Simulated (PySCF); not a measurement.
# C5H6F3NO: runs on many settings, part 2 of 2

PySCF 2.14.0. Atoms count from 0. The steps go on from the part before.

## 4. NMR shieldings: LC-wPBE/pcSseg-1 in chloroform

What the job is given:

```
{"job": {"kind": "nmr", "xc": "LC-wPBE", "basis": "pcSseg-1", "solvent": "chloroform", "pop": false}, "charge": 0, "multiplicity": 1}
F      2.845695     0.058214    -0.856900
C      2.317836     0.540803     0.286843
F      1.930695     1.795465    -0.019715
F      3.312898     0.645728     1.157040
O      1.363718    -0.210885     0.787582
C      0.199956    -0.387537    -0.049770
C     -0.574200    -1.604626     0.423316
N     -1.795300    -1.417262     0.633136
C     -2.156342    -0.047747     0.381304
C     -0.845588     0.725947     0.100457
H      0.534330    -0.530004    -1.085007
H     -0.104089    -2.562272     0.562149
H     -2.703885     0.329862     1.246095
H     -2.834412    -0.030582    -0.475129
H     -0.916952     1.350205    -0.786339
H     -0.581960     1.353634     0.951010
```

With the program's defaults for keys left out, this is: GIAO LC-wPBE/pcSseg-1 NMR shielding, non-relativistic, IEF-PCM chloroform.

What it wrote:

```text
coarse grid: 14560 points
cycle   1  E = -622.8638307473  dE =  2.318e+00  |g| = 1.175e+00  |ddm| = 3.543e+00
cycle   2  E = -622.8983456018  dE = -3.451e-02  |g| = 1.228e+00  |ddm| = 1.103e+00
cycle   3  E = -623.1178780340  dE = -2.195e-01  |g| = 6.476e-02  |ddm| = 5.227e-01
cycle   4  E = -623.1187585818  dE = -8.805e-04  |g| = 3.124e-02  |ddm| = 8.127e-02
cycle   5  E = -623.1189434872  dE = -1.849e-04  |g| = 1.128e-02  |ddm| = 3.812e-02
cycle   6  E = -623.1189714351  dE = -2.795e-05  |g| = 3.465e-03  |ddm| = 1.153e-02
cycle   7  E = -623.1189748617  dE = -3.427e-06  |g| = 6.683e-04  |ddm| = 6.009e-03
final grid: 145288 points
cycle   8  E = -623.2340169250  dE = -8.630e-05  |g| = 1.406e-02  |ddm| = 3.445e-02
cycle   9  E = -623.2340177598  dE = -8.348e-07  |g| = 1.391e-02  |ddm| = 1.210e-02
cycle  10  E = -623.2340437701  dE = -2.601e-05  |g| = 6.409e-04  |ddm| = 5.418e-03
cycle  11  E = -623.2340438627  dE = -9.264e-08  |g| = 3.297e-04  |ddm| = 6.399e-04
cycle  12  E = -623.2340438853  dE = -2.262e-08  |g| = 8.602e-05  |ddm| = 2.786e-04
cycle  13  E = -623.2340438746  dE =  1.075e-08  |g| = 2.160e-05  |ddm| = 6.634e-05
cycle  14  E = -623.2340438747  dE = -1.730e-10  |g| = 5.550e-06  |ddm| = 3.751e-05
converged SCF energy = -623.2340438747

GIAO shielding tensors (ppm)
atom      isotropic    diamagn.    paramagn.     s11        s22        s33       span
  0 F      254.214     473.173    -218.959    166.298    226.809    369.536    203.238
  1 C       57.105     237.867    -180.761     47.911     52.484     70.921     23.011
  2 F      245.852     476.019    -230.167    165.401    217.610    354.545    189.144
  3 F      252.614     467.343    -214.729    183.879    215.752    358.211    174.332
  4 O      213.289     401.425    -188.136    188.596    208.586    242.685     54.090
  5 C      103.214     250.284    -147.070     61.674    110.941    137.027     75.352
  6 C       18.455     252.236    -233.781    -87.469     40.180    102.655    190.123
  7 N     -118.127     331.305    -449.432   -463.575   -132.176    241.370    704.945
  8 C      127.634     247.485    -119.851     86.000    125.538    171.363     85.363
  9 C      157.837     249.899     -92.062    126.755    164.249    182.507     55.752
 10 H       26.322      32.738      -6.416     22.233     28.255     28.478      6.245
 11 H       24.220      29.577      -5.357     21.978     24.169     26.512      4.533
 12 H       27.266      28.956      -1.690     22.915     26.326     32.557      9.642
 13 H       27.601      29.258      -1.657     23.253     26.549     33.002      9.749
 14 H       29.143      31.739      -2.596     24.024     28.889     34.518     10.494
 15 H       29.584      31.850      -2.266     23.963     30.509     34.281     10.318
```

Wall time 38 s (1 thread of Arm Neoverse V1, shared host); peak memory 1.1 GiB.

The references, computed at this level on geometries of the same kind, shield at (ppm): 1H TMS 31.76, 13C TMS 191.7. Their shielding less the atom's gives the shift. The references are single molecules in the same continuum. Atoms listed in one row are averaged.

```
     atoms                         environment  σ (ppm)  δ (ppm)
        C6                          C=N carbon     18.5    173.2
        C1                          CF3 carbon     57.1    134.5
        C5                  sp3 CH bonded to O    103.2     88.4
        C8                 sp3 CH2 bonded to N    127.6     64.0
        C9                   sp3 CH2 in a ring    157.8     33.8
       H11            hydrogen on a C=N carbon    24.22     7.54
       H10   hydrogen on an sp3 CH bonded to O    26.32     5.44
       H12  hydrogen on an sp3 CH2 bonded to N    27.27     4.49
       H13  hydrogen on an sp3 CH2 bonded to N    27.60     4.16
       H14    hydrogen on an sp3 CH2 in a ring    29.14     2.62
       H15    hydrogen on an sp3 CH2 in a ring    29.58     2.18
F0, F2, F3           fluorine of an OCF3 group    250.9        –
        O4                        ether oxygen    213.3        –
        N7                      imine nitrogen   -118.1        –
```

Ring of atoms C5, C6, N7, C8, C9: NICS(0) -1.6, NICS(1) -3.9, NICS(1)zz -4.9 ppm (means of both faces). The ring holds saturated atoms, so no π current runs round it: these values come from its σ bonds, any local π bonds and neighbouring rings, and say nothing of aromaticity.

## 5. NMR shieldings: revPBE/STO-3G

Same as in step 4 but for these lines:

```diff
@@ -1,2 +1,2 @@
-{"job": {"kind": "nmr", "xc": "LC-wPBE", "basis": "pcSseg-1", "solvent": "chloroform", "pop": false}, "charge": 0, "multiplicity": 1}
+{"job": {"kind": "nmr", "xc": "revPBE", "basis": "STO-3G", "pop": false, "scf": {"aux": "def2-qzvpp-jkfit"}}, "charge": 0, "multiplicity": 1}
 F      2.845695     0.058214    -0.856900
```

Method: GIAO revPBE/STO-3G NMR shielding, non-relativistic, gas phase.

What it wrote:

```text
final grid: 145288 points
cycle   1  E = -614.7386297225  dE =  1.977e+00  |g| = 9.098e-01  |ddm| = 5.498e+00
cycle   2  E = -614.5118277855  dE =  2.268e-01  |g| = 1.301e+00  |ddm| = 2.721e+00
cycle   3  E = -614.9611159829  dE = -4.493e-01  |g| = 3.142e-01  |ddm| = 1.767e+00
cycle   4  E = -614.9903674707  dE = -2.925e-02  |g| = 5.284e-02  |ddm| = 4.236e-01
cycle   5  E = -614.9911310671  dE = -7.636e-04  |g| = 1.519e-02  |ddm| = 7.613e-02
cycle   6  E = -614.9912058849  dE = -7.482e-05  |g| = 2.682e-03  |ddm| = 2.638e-02
cycle   7  E = -614.9912084069  dE = -2.522e-06  |g| = 8.399e-04  |ddm| = 5.308e-03
cycle   8  E = -614.9912086319  dE = -2.250e-07  |g| = 1.407e-04  |ddm| = 1.390e-03
cycle   9  E = -614.9912086376  dE = -5.649e-09  |g| = 5.039e-05  |ddm| = 2.602e-04
cycle  10  E = -614.9912086384  dE = -8.038e-10  |g| = 8.266e-06  |ddm| = 7.845e-05
converged SCF energy = -614.9912086384

GIAO shielding tensors (ppm)
atom      isotropic    diamagn.    paramagn.     s11        s22        s33       span
  0 F      367.075     454.762     -87.687    341.054    365.459    394.712     53.657
  1 C      133.624     256.187    -122.563    127.394    136.534    136.944      9.549
  2 F      360.012     456.176     -96.164    336.664    364.382    378.991     42.327
  3 F      370.709     451.155     -80.446    334.167    383.688    394.272     60.105
  4 O      320.510     377.691     -57.181    285.912    320.320    355.299     69.387
  5 C      157.907     248.496     -90.589    120.875    166.115    186.730     65.855
  6 C      111.880     254.840    -142.960     32.509    138.913    164.219    131.711
  7 N        8.869     311.078    -302.209   -329.349     69.083    286.874    616.223
  8 C      172.562     245.002     -72.440    133.394    178.361    205.930     72.536
  9 C      196.871     246.648     -49.777    170.915    201.415    218.284     47.369
 10 H       29.541      32.708      -3.167     24.758     30.038     33.826      9.068
 11 H       25.562      30.092      -4.530     23.956     24.268     28.463      4.507
 12 H       29.067      29.148      -0.082     24.581     27.365     35.254     10.672
 13 H       29.329      29.566      -0.236     24.657     27.561     35.770     11.113
 14 H       30.971      31.982      -1.012     25.525     29.652     37.734     12.209
 15 H       31.124      32.019      -0.895     25.061     31.115     37.196     12.136
```

Run time: 15 s. Hardware: 1 thread of Arm Neoverse V1, shared host; peak memory 0.5 GiB.

In short: δ C6 118.8, C1 97.0, C5 72.8, C8 58.1, H11 7.48, H12 3.97 ppm.

## 6. NMR shieldings: LC-wPBE/MINI

Same as in step 5 but for these lines:

```diff
@@ -1,2 +1,2 @@
-{"job": {"kind": "nmr", "xc": "revPBE", "basis": "STO-3G", "pop": false, "scf": {"aux": "def2-qzvpp-jkfit"}}, "charge": 0, "multiplicity": 1}
+{"job": {"kind": "nmr", "xc": "LC-wPBE", "basis": "MINI", "pop": false, "scf": {"conv": 1e-06}}, "charge": 0, "multiplicity": 1}
 F      2.845695     0.058214    -0.856900
```

With the program's defaults for keys left out, this is: GIAO LC-wPBE/MINI NMR shielding, non-relativistic, gas phase.

What it wrote:

```text
final grid: 145288 points
cycle   1  E = -618.4792758228  dE =  2.751e+00  |g| = 8.692e-01  |ddm| = 6.235e+00
cycle   2  E = -618.6723836949  dE = -1.931e-01  |g| = 5.123e-01  |ddm| = 1.988e+00
cycle   3  E = -618.7409431843  dE = -6.856e-02  |g| = 9.183e-02  |ddm| = 7.459e-01
cycle   4  E = -618.7434421966  dE = -2.499e-03  |g| = 2.852e-02  |ddm| = 1.475e-01
cycle   5  E = -618.7437079200  dE = -2.657e-04  |g| = 4.602e-03  |ddm| = 5.684e-02
cycle   6  E = -618.7437163339  dE = -8.414e-06  |g| = 1.601e-03  |ddm| = 1.008e-02
cycle   7  E = -618.7437175370  dE = -1.203e-06  |g| = 3.935e-04  |ddm| = 4.164e-03
cycle   8  E = -618.7437176141  dE = -7.706e-08  |g| = 1.133e-04  |ddm| = 1.042e-03
converged SCF energy = -618.7437176141

GIAO shielding tensors (ppm)
atom      isotropic    diamagn.    paramagn.     s11        s22        s33       span
  0 F      362.956     456.770     -93.814    322.296    352.440    414.132     91.836
  1 C      134.625     239.233    -104.608    126.658    134.060    143.157     16.499
  2 F      350.311     456.439    -106.128    313.951    350.098    386.884     72.932
  3 F      366.981     455.493     -88.512    320.233    367.151    413.561     93.328
  4 O      321.275     371.890     -50.615    272.696    331.057    360.072     87.377
  5 C      155.244     229.392     -74.148    123.661    157.542    184.528     60.867
  6 C      105.284     244.084    -138.800     23.027    138.352    154.473    131.447
  7 N     -106.626     309.828    -416.454   -633.690     -2.309    316.122    949.812
  8 C      166.378     235.526     -69.148    131.724    165.787    201.623     69.899
  9 C      197.925     232.307     -34.382    173.722    205.785    214.267     40.545
 10 H       26.104      22.344       3.761     20.092     26.879     31.342     11.250
 11 H       22.092      25.585      -3.493     19.957     20.669     25.651      5.694
 12 H       25.775      26.630      -0.856     20.225     24.231     32.867     12.642
 13 H       26.253      26.044       0.210     20.390     24.478     33.893     13.503
 14 H       27.925      24.197       3.728     21.275     26.736     35.765     14.491
 15 H       28.316      23.529       4.787     20.691     28.738     35.519     14.828
```

It took 11 s on 1 thread of Arm Neoverse V1, shared host; peak memory 0.47 GiB.

Key values: δ C6 125.9, C1 96.6, C5 75.9, C8 64.8, H11 8.77, H12 5.09 ppm.

## 7. Run by run: NMR shifts

Shifts (ppm) of some atoms, chosen among heavy atoms and hydrogens apart, with basis size and wall time:

```
                           run     C6     C1    C5    C8    C9   H11   H10  functions  time
LC-wPBE/pcSseg-1 in chloroform  173.2  134.5  88.4  64.0  33.8  7.54  5.44        200  38 s
                 revPBE/STO-3G  118.8   97.0  72.8  58.1  33.8  7.48  3.50         56  15 s
                  LC-wPBE/MINI  125.9   96.6  75.9  64.8  33.3  8.77  4.76         56  11 s
```

## 8. Summary of results

The summary covers parts 1 to 2.

| quantity | value |
| --- | --- |
| lowest singlet (PBE0/pcSseg-0) | 5.10 eV (243 nm), f = 0.004 |
| brightest single state of those computed | state 2, 7.64 eV, f = 0.093 |
| lowest triplet | 3.99 eV |
| potential on the surface of density 0.002 e/bohr³, 1st and 99th percentile | -1.90 V and 1.50 V |
| largest coupling of the table (PBE0/ANO-RCC-VDZP) | 2J(F,F) F0–F2, 202.5 Hz (mean over like pairs) |
| 13C shifts against TMS (LC-wPBE/pcSseg-1, chloroform) | 173.2, 134.5, 88.4, 64.0, 33.8 ppm |
| 1H shifts against TMS (LC-wPBE/pcSseg-1, chloroform) | 7.54, 5.44, 4.49, 4.16, 2.62, 2.18 ppm |
| shieldings of F, O, N (LC-wPBE/pcSseg-1, chloroform, a mean where the table joins atoms) | F0 250.9, O4 213.3, N7 -118.1 ppm |
| range of the shift of C6 | 118.8 to 173.2 ppm |
| property runs in this session | 5, of which 0 failed and 2 gave unsound results |

In words: Single values in the summary come from the first sound run of each kind (PBE0/pcSseg-0; PBE0/ANO-RCC-VDZP; LC-wPBE/pcSseg-1), which need not be the best level. The first singlet state (HOMO→LUMO 0.99) lies at 5.10 eV and is weak; of the 25 states computed, the strongest absorption comes from state 2 at 7.64 eV. The lowest triplet lies 1.10 eV below the lowest singlet (triplets in Tamm-Dancoff, singlets in full TDDFT). The basis of PBE0/pcSseg-0 has no diffuse functions, so Rydberg states are missing and the high states are unreliable. At PBE0/pcSseg-0, counted by nearest atom on the grid, the HOMO lies on N7 69 %; C5, C8 about 6 % each, the LUMO on N7 40 %; C6 34 %. In the run at PBE0/ANO-RCC-VDZP, the largest coupling of the table is F0–F2 (mean over like pairs), 202.5 Hz, of which the Fermi-contact term gives 242.6 Hz. Couplings across rotatable bonds belong to this one conformer; where others are populated, the observed values are averages. Density functionals describe couplings to fluorine poorly, F–F couplings above all, so those rows are rough. At LC-wPBE/pcSseg-1: The largest span, 705 ppm, is at N7, where the paramagnetic term is -449 ppm. Among the atoms with a shift in every run: Across the 3 runs the shift of C6 moves most, between 118.8 (revPBE/STO-3G) and 173.2 ppm (LC-wPBE/pcSseg-1 in chloroform). A minimal basis is unusable for shieldings, so that end is no result. Each shift counts from a reference computed in the same medium, and that reference moves with the solvent too, so shifts and shieldings show the solvent's effect differently. Couplings from bases without tight functions are rough.
